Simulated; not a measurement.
**Ta2Al3: from a guess to a relaxed structure**

The task: take a trial cell of Ta2Al3 to zero force and stress.

Computed with an electronic-structure code (DFT PBE, scalar-relativistic, plane waves, PAW, unless a step's input says otherwise).

## (1) The system as given

Symmetry: P321, No. 150, trigonal system. Conventional cell: a = 3.753 Å, b = 3.753 Å, c = 5.849 Å, α = 90.00°, β = 90.00°, γ = 120.00°. Around Ta (site symmetry 3) lie 3 Al at 2.05 Å. Around Al (site symmetry 2) lie 2 Al at 1.63 Å.

As a file:

```
CELL_PARAMETERS angstrom
3.75326 0.00000 0.00000
-1.87663 3.25042 0.00000
0.00000 0.00000 5.84924
ATOMIC_POSITIONS crystal
Ta 0.33333 0.66667 0.25000
Ta 0.66667 0.33333 0.75000
Al 0.25000 0.25000 0.00000
Al 0.75000 0.00000 0.00000
Al 0.00000 0.75000 0.00000
```

Recipe of the guess: species swapped into a database cell of Pr2O3 (P321, No. 150), with Ta on the Pr sites and Al on the O sites. Lengths come from tabulated atomic sizes and are only a guess.

## (2) The guess as it stands, on a coarse mesh

The input, input.yaml:

```yaml
crystal:
  lattice:
    - [3.7532619, 0.0, 0.0]
    - [-1.87663095, 3.25042015, 0.0]
    - [0.0, 0.0, 5.84923945]
  atoms:
    - { symbol: Ta, position: [0.33333333, 0.66666667, 0.25] }
    - { symbol: Ta, position: [0.66666667, 0.33333333, 0.75] }
    - { symbol: Al, position: [0.24999999, 0.24999999, 0.0] }
    - { symbol: Al, position: [0.75000001, 0.0, 0.0] }
    - { symbol: Al, position: [0.0, 0.75000001, 0.0] }
basis:
  ecutwfc: 420
kpoints:
  mp_grid: { grid: [6, 6, 4] }
hamiltonian:
  xc: pbe
scf:
  occupations: { method: gaussian, width: 0.1 }
  lower_state_search: "off"
output:
  forces: true
  stress: true
  eigenvalues: true
```

Run with:

```bash
> dft run input.yaml --threads 1 --pin off --max-ram 2560MiB --backend cpu --events-out ev --progress --plain --runs-dir out
```

What it wrote, shortened:

```text
Warning: RAYON_NUM_THREADS=1 ignored (pool sized by the plan → 1); use --threads N
[...]
Pseudopotentials: kind: paw
Pseudopotential: Ta, paw, valence charge 13, recommended cutoff 420 eV (normal), Ta.paw
Pseudopotential: Al, paw, valence charge 3, recommended cutoff 420 eV (normal), Al.paw
Functional definition: PBE
[...]
Crystal: 5 atoms, lattice volume = 71.359 Å³
Basis set: ecut = 420 eV, 1411 PW (Γ), exchange–correlation on 54×54×80 points (8 copies of the dense FFT grid, shifted against one another)
Bands: 23, of which v1, the nominal top of the filled ones, is band 18 counted from 1 (17 counted from 0)
Symmetry: 6 space group operations
Space group: P321 (ITA 150), of the structure as read, at distance tolerance 4.1e-5 Å
[...]
SCF converged after 8 iterations
Free energy (F): -21435.303651 eV
[...]
E sigma→0 (E₀):  -21435.283369 eV
Entropy (-TS):   -0.040565 eV (-8.113 meV/atom)
Fermi energy:    14.692591 eV
[...]
--- Forces (eV/Å), atoms counted from 1 ---
  atom   1  Ta    -0.00000000     0.00000000    23.75932240
  atom   2  Ta    -0.00000000    -0.00000000   -23.75932240
  atom   3  Al    14.98374259    25.95260346     0.00000000
  atom   4  Al   -29.96748519    -0.00000000     0.00000000
  atom   5  Al    14.98374259   -25.95260346    -0.00000000
[...]
--- Stress (GPa, compression-positive) ---
      193.391711       0.000000       0.000000
        0.000000     193.391711       0.000000
        0.000000       0.000000     138.666860
  P = ⅓ Tr σ = 175.1501 GPa (1751.501 kbar)
--- Band table (eV; the first three rows and the last of 24) ---
[... band rows left out ...]
[...]
```

It took 4.6 s on 1 thread of Arm Neoverse V1, shared host; peak memory 0.34 GiB.

From the probe: pressure 175.2 GPa, largest force 29.97 eV/Å, gap on this mesh none (metal). A guess like this is first relaxed loosely on the coarse mesh.

(Part 1 of 4 ends here.)
